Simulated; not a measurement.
# FeC2: a trial structure relaxed, part 2 of 2

Aim: relax FeC2 from this start, cubic Laves (C15) type (Fd-3m, No. 227), and see where it ends.

DFT PBE, scalar-relativistic, plane waves, PAW. Earlier steps stand in the parts before.

### Step 4. Full relaxation

Input file input.yaml:

```yaml
crystal:
  lattice:
    - [0.0, 2.902365165, 2.902365165]
    - [2.902365165, 0.0, 2.902365165]
    - [2.902365165, 2.902365165, 0.0]
  atoms:
    - { symbol: Fe, position: [0.5, 0.5, 0.5], spin: 2.75 }
    - { symbol: Fe, position: [0.75, 0.75, 0.75], spin: 2.75 }
    - { symbol: C, position: [0.125, 0.125, 0.125] }
    - { symbol: C, position: [0.625, 0.125, 0.125] }
    - { symbol: C, position: [0.125, 0.125, 0.625] }
    - { symbol: C, position: [0.125, 0.625, 0.125] }
basis:
  ecutwfc: 420
kpoints:
  mp_grid: { grid: [12, 12, 12] }
hamiltonian:
  xc: pbe
scf:
  occupations: { method: gaussian, width: 0.1 }
output:
  forces: true
  stress: true
  eigenvalues: true
  populations: true
magnetization:
  spin_polarized: true
relax:
  adjacent_minimum: "off"
  f_tol: 0.01
  max_steps: 80
  cell: { stress_tol: 0.05 }
```

Run with:

```sh
dft run input.yaml --threads 1 --pin off --max-ram 2560MiB --backend cpu --events-out ev --progress --plain --runs-dir out
```

The program printed:

```text
Warning: RAYON_NUM_THREADS=1 ignored (pool sized by the plan → 1); use --threads N
Engine: dft, x86_64-unknown-linux-gnu
Pseudopotentials: kind: paw
Pseudopotential: Fe, paw, valence charge 16, recommended cutoff 420 eV (normal), Fe.paw
Pseudopotential: C, paw, valence charge 4, recommended cutoff 420 eV (normal), C.paw
Functional definition: PBE
  parameter kappa = 0.804
  parameter beta = 0.06672455060314922
  exchange = pbe_x(kappa = kappa, mu = beta*pi^2/3)
  correlation = pbe_c(beta = beta)
Crystal: 6 atoms, lattice volume = 48.897 Å³
Basis set: ecut = 420 eV, 941 PW (Γ), exchange–correlation on 60×60×60 points (8 copies of the dense FFT grid, shifted against one another)
Bands: 33, of which v1, the nominal top of the filled ones, is band 24 counted from 1 (23 counted from 0)
Symmetry: 48 space group operations
Space group: Fd-3m (ITA 227), of the structure as read, at distance tolerance 3.7e-5 Å
Magnetic group: BNS 227.128 (UNI 1630), of the structure as read, at distance tolerance 3.7e-5 Å
k-points: 72 of 1728
Non-local potential: Fe, projectors of the file, l = 0: 3, l = 1: 2, l = 2: 3, l = 3: 1
Non-local potential: C, projectors of the file, l = 0: 2, l = 1: 2, l = 2: 1
PAW form: soft (Blöchl's): semilocal exchange-correlation on the pseudo side does not see the compensation charge
PAW one-centre angular grid: Fe, 590 points (default); XC on 64 Gauss nodes
PAW one-centre angular grid: C, 110 points (default); XC on 64 Gauss nodes
Initial density: superposition of atomic densities (chi_scale 0.1, normalization cell, long waves kept (reshape's long-wave potential 0.00 eV rms))
Starting moments: Σ|m| = 5.5 μB on 2 of 6 sites
Initial wavefunctions: pseudopotential atomic-orbital guess
Functional: x = pbe(κ = 0.804, μ = 0.2195149727645171), c = pbe(β = 0.06672455060314922)
iter 1 solved again at ethr=1.74e-3 eV; its pass at ethr=3.10e-3 eV (dr2=8.36e-1 eV) is discarded
SCF iter   1: F=—  HF=-9947.457214 eV  |F-HF|=—  |Δ(HF+E_count)|=         —  Δρ=4.60e-2 (↑1.49e-2 ↓4.60e-2)  dr2=8.39e-1  dr2_m=1.58e-1  M=5.059 μB ∫|m|=5.506 μB  β_m=0.30  ethr=1.74e-3  ⟨swp⟩=1.0  Hψ=21307  notcnv=0
Mixer restart at iter 1: flushing history
preconditioner: auto → Kerker (q_TF=auto, 2.720 Å⁻¹)  [metal: Δε(μ)=0.001 eV  Ē_g=8.045 eV  σ=0.100 eV  W_gap=0.01  n_scr=14 (ndim 8)  ℏωp=30.0 eV  f_vac=0.000  D(μ)=3.53/eV (n_scr^D=50)]
spin=Collinear: Kerker preconditioning applied to the charge; magnetization (m = ρ↑ − ρ↓) channel mixes plain (no charge-response kernel on spin).
SCF iter   2: F=—  HF=-9947.486662 eV  |F-HF|=—  |Δ(HF+E_count)|=   2.94e-2  Δρ=2.35e-2 (↑1.57e-2 ↓2.35e-2)  dr2=1.25e-1  dr2_m=1.03e-1  M=5.047 μB ∫|m|=5.479 μB  β_m=0.40  ethr=1.74e-3  ⟨swp⟩=2.3  Hψ=6644  notcnv=0  defer=1
SCF iter   3: F=—  HF=-9948.219570 eV  |F-HF|=—  |Δ(HF+E_count)|=         —  Δρ=1.44e-2 (↑1.04e-2 ↓1.44e-2)  dr2=2.32e-1  dr2_m=1.84e-2  M=4.871 μB ∫|m|=5.305 μB  β_m=0.40  ethr=2.60e-4  ⟨swp⟩=2.4  Hψ=7904  notcnv=0  defer=160
Mixer restart at iter 3: flushing history
SCF iter   4: F=—  HF=-9948.717363 eV  |F-HF|=—  |Δ(HF+E_count)|=   4.98e-1  Δρ=1.20e-2 (↑6.74e-3 ↓1.20e-2)  dr2=1.97e-1  dr2_m=1.01e-2  M=4.802 μB ∫|m|=5.243 μB  β_m=0.70  ethr=2.60e-4  ⟨swp⟩=2.1  Hψ=7433  notcnv=0  defer=304
SCF iter   5: F=—  HF=-9949.088886 eV  |F-HF|=—  |Δ(HF+E_count)|=   3.72e-1  Δρ=4.89e-3 (↑3.07e-3 ↓4.89e-3)  dr2=5.59e-2  dr2_m=1.57e-3  M=4.725 μB ∫|m|=5.170 μB  β_m=0.85  ethr=2.60e-4  ⟨swp⟩=2.1  Hψ=8407  notcnv=0  defer=309
SCF iter   6: F=—  HF=-9949.069205 eV  |F-HF|=—  |Δ(HF+E_count)|=   1.97e-2  Δρ=7.33e-3 (↑4.07e-3 ↓7.33e-3)  dr2=5.24e-2  dr2_m=1.47e-3  M=4.761 μB ∫|m|=5.219 μB  β_m=0.92  ethr=1.16e-4  ⟨swp⟩=2.0  Hψ=7913  notcnv=0  defer=258
SCF iter   7: F=—  HF=-9949.077755 eV  |F-HF|=—  |Δ(HF+E_count)|=   8.55e-3  Δρ=2.16e-3 (↑2.16e-3 ↓1.30e-3)  dr2=5.76e-4  dr2_m=1.09e-3  M=4.774 μB ∫|m|=5.229 μB  β_m=0.90  ethr=1.09e-4  ⟨swp⟩=2.0  Hψ=7457  notcnv=0  defer=259
SCF iter   8: F=—  HF=-9949.078506 eV  |F-HF|=—  |Δ(HF+E_count)|=   7.51e-4  Δρ=1.31e-3 (↑1.31e-3 ↓5.40e-4)  dr2=2.38e-4  dr2_m=3.15e-4  M=4.776 μB ∫|m|=5.236 μB  β_m=0.95  ethr=1.20e-6  ⟨swp⟩=2.2  Hψ=7253  notcnv=0  defer=258
SCF iter   9: F=—  HF=-9949.078548 eV  |F-HF|=—  |Δ(HF+E_count)|=   4.21e-5  Δρ=3.94e-4 (↑3.94e-4 ↓8.43e-5)  dr2=6.07e-5  dr2_m=1.39e-5  M=4.778 μB ∫|m|=5.239 μB  β_m=0.91  ethr=4.96e-7  ⟨swp⟩=2.0  Hψ=6969  notcnv=0  defer=258
SCF iter  10: F=—  HF=-9949.078515 eV  |F-HF|=—  |Δ(HF+E_count)|=   3.26e-5  Δρ=2.55e-5 (↑2.22e-5 ↓2.55e-5)  dr2=1.14e-7  dr2_m=2.33e-7  M=4.778 μB ∫|m|=5.240 μB  β_m=0.96  ethr=1.26e-7  ⟨swp⟩=2.4  Hψ=7904  notcnv=0  defer=258
SCF iter  11: F=—  HF=-9949.078515 eV  |F-HF|=—  |Δ(HF+E_count)|=   1.91e-8  Δρ=1.20e-5 (↑7.85e-6 ↓1.20e-5)  dr2=1.97e-7  dr2_m=4.76e-9  M=4.778 μB ∫|m|=5.240 μB  β_m=0.98  ethr=2.38e-10  ⟨swp⟩=2.0  Hψ=7850  notcnv=0  defer=258
SCF iter  12: F=—  HF=-9949.078515 eV  |F-HF|=—  |Δ(HF+E_count)|=   1.51e-8  Δρ=1.31e-6 (↑1.23e-6 ↓1.31e-6)  dr2=2.25e-9  dr2_m=1.40e-10  M=4.778 μB ∫|m|=5.240 μB  β_m=0.99  ethr=2.38e-10  ⟨swp⟩=2.0  Hψ=6068  notcnv=0  defer=258
SCF iter  13: F=-9949.078515 eV  HF=-9949.078515 eV  |F-HF|=1.46e-11  |Δ(HF+E_count)|=  1.22e-10  Δρ=1.40e-7 (↑1.18e-7 ↓1.40e-7)  dr2=1.88e-11  dr2_m=3.91e-12  M=4.778 μB ∫|m|=5.240 μB  ethr=4.69e-12  ⟨swp⟩=5.8  Hψ=14804  notcnv=0
SCF 1 converged in 13 iterations: F = -9949.078515 eV  dr2 = 1.88e-11
relax step   1: F+E_penalty+E_count = -9949.07851505 eV  Δ(F+E_penalty+E_count) = +0.000e0 eV  max|allowed force component| = 4.240e-18 eV/Å  Δτ_max = 0.0000 Å  P = -1.098 GPa  Ω = 48.897 Å³  (13 SCF iters, dr2 threshold 1.00e-7 eV, accepted)
[... 16 lines left out ...]
relax step   2: F+E_penalty+E_count = -9949.07963900 eV  Δ(F+E_penalty+E_count) = -1.124e-3 eV  max|allowed force component| = 7.826e-17 eV/Å  Δτ_max = 0.0000 Å  P = -0.598 GPa  Ω = 48.747 Å³  energy of the carried Pulay correction = +3.274e-4 eV  (8 SCF iters, dr2 threshold 6.00e-7 eV, accepted)
[... 13 lines left out ...]
relax step   3: F+E_penalty+E_count = -9949.08035942 eV  Δ(F+E_penalty+E_count) = -7.204e-4 eV  max|allowed force component| = 4.067e-17 eV/Å  Δτ_max = 0.0000 Å  P = +0.006 GPa  Ω = 48.569 Å³  energy of the carried Pulay correction = +7.175e-4 eV  (8 SCF iters, dr2 threshold 6.00e-7 eV, accepted)
[... 12 lines left out ...]
relax step   4: F+E_penalty+E_count = -9949.07958714 eV  Δ(F+E_penalty+E_count) = +7.723e-4 eV  max|allowed force component| = 2.853e-17 eV/Å  Δτ_max = 0.0000 Å  P = -0.012 GPa  Ω = 48.569 Å³  stress off target by 1.21e-2 GPa  SCF on the basis re-selected at this cell (its energy is not comparable with the rows above)  (7 SCF iters)
basis re-selected at this cell: Δ(F+E_penalty+E_count) = +7.723e-4 eV, ΔP = -0.019 GPa vs the last step (what re-selecting the basis moved, of the pressure what is left beyond the Pulay correction that the steps carried, after the strain that the cell walked since its last selection, with what the two solves' SCF thresholds leave and, on support functions, any second-order correction that the steps lacked; it is no measure of the basis error at this ecutwfc). This SCF's stress stands 1.21e-2 GPa from its target on what of the cell is left free (relax.cell.stress_tol is 5.00e-2 GPa) and its largest allowed force component is 2.85e-17 eV/Å (relax.f_tol is 1.00e-2 eV/Å): within both
SCF converged after 7 iterations
Magnetization: 4.7482 μB (26.3741 up, 21.6259 down)
Absolute magnetization: 5.2028 μB (∫|ρ↑−ρ↓|, with the PAW one-centre terms)
Spin contamination: 0.2507 ħ² per cell (⟨S²⟩ above its minimum at these occupations)
Per-site moments (μB) at R_I (Å): [(2.4137691035125366, 0.9904561389399901), (2.413769103512537, 0.9904561389399898), (-0.027768907016728003, 0.8446638333632716), (-0.027768907016728066, 0.8446638333632716), (-0.0277689070167283, 0.8446638333632716), (-0.027768907016728156, 0.8446638333632716)]
Free energy (F): -9949.079587 eV
Harris-Foulkes:  -9949.079587 eV  (|F-HF|=1.82e-12)
Internal energy: -9949.062654 eV  (E = F + TS)
E sigma→0 (E₀):  -9949.071121 eV
Entropy (-TS):   -0.016933 eV (-2.822 meV/atom)
Fermi energy:    15.941389 eV
--- Per-component energies (eV) ---
  E_band       = -403.683931
  E_kinetic    = 1021.346302
  E_local      = -5147.177867  (includes V_loc(G=0)·N_el)
  E_nonlocal   = 561.450101
  E_hartree    = 2158.689198
  E_xc         = -421.452547
  E_vxc        = -533.283004  (∫ρ·V_xc dr)
  E_paw        = -3128.011770  (= ΣΔE_a)
  E_vpaw       = -623.399993  (= ΣTr[D̂ρ^β])
  E_aug_tail   = 0.002159  (compensation charges beyond the density's cutoff)
  E_ewald      = -4993.908230
  E_smearing   = -0.016933  (= −TS)
  E_closure    = 0.000000  (closes the sum)
  Σ components = -9949.079587   (vs F -9949.079587, Δ=0.00e0)
--- Forces (eV/Å), atoms counted from 1 ---
  atom   1  Fe     0.00000000     0.00000000    -0.00000000
  atom   2  Fe    -0.00000000     0.00000000     0.00000000
  atom   3  C      0.00000000    -0.00000000    -0.00000000
  atom   4  C      0.00000000    -0.00000000     0.00000000
  atom   5  C      0.00000000    -0.00000000    -0.00000000
  atom   6  C      0.00000000     0.00000000    -0.00000000
  max |Σ_I F_I| component: 6.94e-18 eV/Å
--- Stress (GPa, compression-positive) ---
       -0.012134       0.000000       0.000000
        0.000000      -0.012134      -0.000000
       -0.000000      -0.000000      -0.012134
  P = ⅓ Tr σ = -0.0121 GPa (-0.121 kbar)
--- Band table (eV; the first three rows and the last of 144) ---
  k-point 0 ↑: bands = ["-72.8759", "-72.8220", "-38.9924", "-38.9924", "-38.9924", "-38.8699", "-38.8699", "-38.8699", "-1.8975", "6.5886", "7.9912", "7.9912", "7.9912", "8.7506", "8.7506", "8.7506", "9.4621", "9.4621", "13.5713", "13.5713", "13.5713", "13.9477", "13.9477", "15.4630", "15.4630", "15.4630", "16.5589", "16.6714", "16.6714", "21.1147", "21.1147", "21.1147", "21.6186"]
[... 3 lines left out ...]
--- Relaxed structure (3 steps of the walk, 3 accepted, 1 SCFs on fresh bases) ---
  F+E_penalty+E_count = -9949.07958714 eV   max|allowed force component| = 2.853e-17 eV/Å   (the final SCF, on the basis selected at the relaxed cell)
  cell:  # Å, volume = 48.5685 Å³
    - [0.0, 2.8958425425173013, 2.8958425425173013]
    - [2.8958425425173013, -3.8215290246716928e-34, 2.8958425425173013]
    - [2.8958425425173013, 2.8958425425173013, -3.057223219737354e-34]
  atoms:
    - { symbol: Fe, position: [0.5, 0.5, 0.5] }
    - { symbol: Fe, position: [0.7500000000000001, 0.7500000000000001, 0.7500000000000001] }
    - { symbol: C, position: [0.125, 0.125, 0.125] }
    - { symbol: C, position: [0.625, 0.125, 0.125] }
    - { symbol: C, position: [0.125, 0.125, 0.625] }
    - { symbol: C, position: [0.125, 0.625, 0.125] }
--- Löwdin populations: 6 sites ---
  site symbol       q [e]    m [muB]
     0     Fe     15.1788     2.4421
     1     Fe     15.1788     2.4421
     2      C      4.3421    -0.0286
     3      C      4.3421    -0.0286
     4      C      4.3421    -0.0286
     5      C      4.3421    -0.0286
  spilling = 0.005710 (of n_electrons = 48.000000)
```

Run time: 35 s. Hardware: 1 thread of Intel Xeon 6975P-C (Granite Rapids), shared host; peak memory 0.53 GiB.

Step by step:

| step | E - E(step 1) (eV/cell) | largest force component (eV/Å) | pressure (GPa) | volume (Å³) |
| --- | --- | --- | --- | --- |
| 1 | 0.0000 | 0.0000 | -1.10 | 48.90 |
| 2 | -0.0011 | 0.0000 | -0.60 | 48.75 |
| 3 | -0.0018 | 0.0000 | 0.01 | 48.57 |
| 4 | -0.0011 | 0.0000 | -0.01 | 48.57 |

Step 1 is the start. Step 4 repeats the geometry before it on a plane-wave basis chosen anew for that cell, so its energy need not be comparable with the rows above.

Lengths and angles in the start's conventional setting:

|  | before | after | change |
| --- | --- | --- | --- |
| a (Å) | 5.805 | 5.792 | -0.2 % |
| b (Å) | 5.805 | 5.792 | -0.2 % |
| c (Å) | 5.805 | 5.792 | -0.2 % |
| volume (Å³/atom) | 8.15 | 8.09 | -0.7 % |
| shortest distance (Å) | 2.052 | 2.048 | -0.2 % |
| space group (0.01 Å) | Fd-3m | Fd-3m | same |

The run keeps the 48 symmetry operations of the start, so it could not have lowered the symmetry.

By site:

```tsv
atom	moment in the atom's sphere (μB)	Löwdin electrons
Fe1	2.41	15.18
Fe2	2.41	15.18
C3	-0.03	4.34
C4	-0.03	4.34
C5	-0.03	4.34
C6	-0.03	4.34
```

The Löwdin counts miss 0.27 of the 48 electrons, which the atomic orbitals do not span, so they are no charges.

### Step 5. Results

What follows sums up all 2 parts. Changes of volume or cell count from the first structure of part 1.

Formation energies count from the elements, computed with the same settings in runs not shown here.

| quantity | value |
| --- | --- |
| cell (conventional) | a = 5.792 Å, b = 5.792 Å, c = 5.792 Å, α = 90.00°, β = 90.00°, γ = 90.00° |
| space group | Fd-3m (No. 227) |
| volume | 8.09 Å³/atom |
| gap on the mesh | none (metal) |
| formation energy from the elements | +2.613 eV/atom |
| largest moment | 2.41 μB |

The space group stayed Fd-3m, and from the first guess the volume went from 8.75 to 8.09 Å³/atom. The formation energy of +2.61 eV/atom is positive, so the elements lie lower than this structure; another structure of the compound can lie lower.
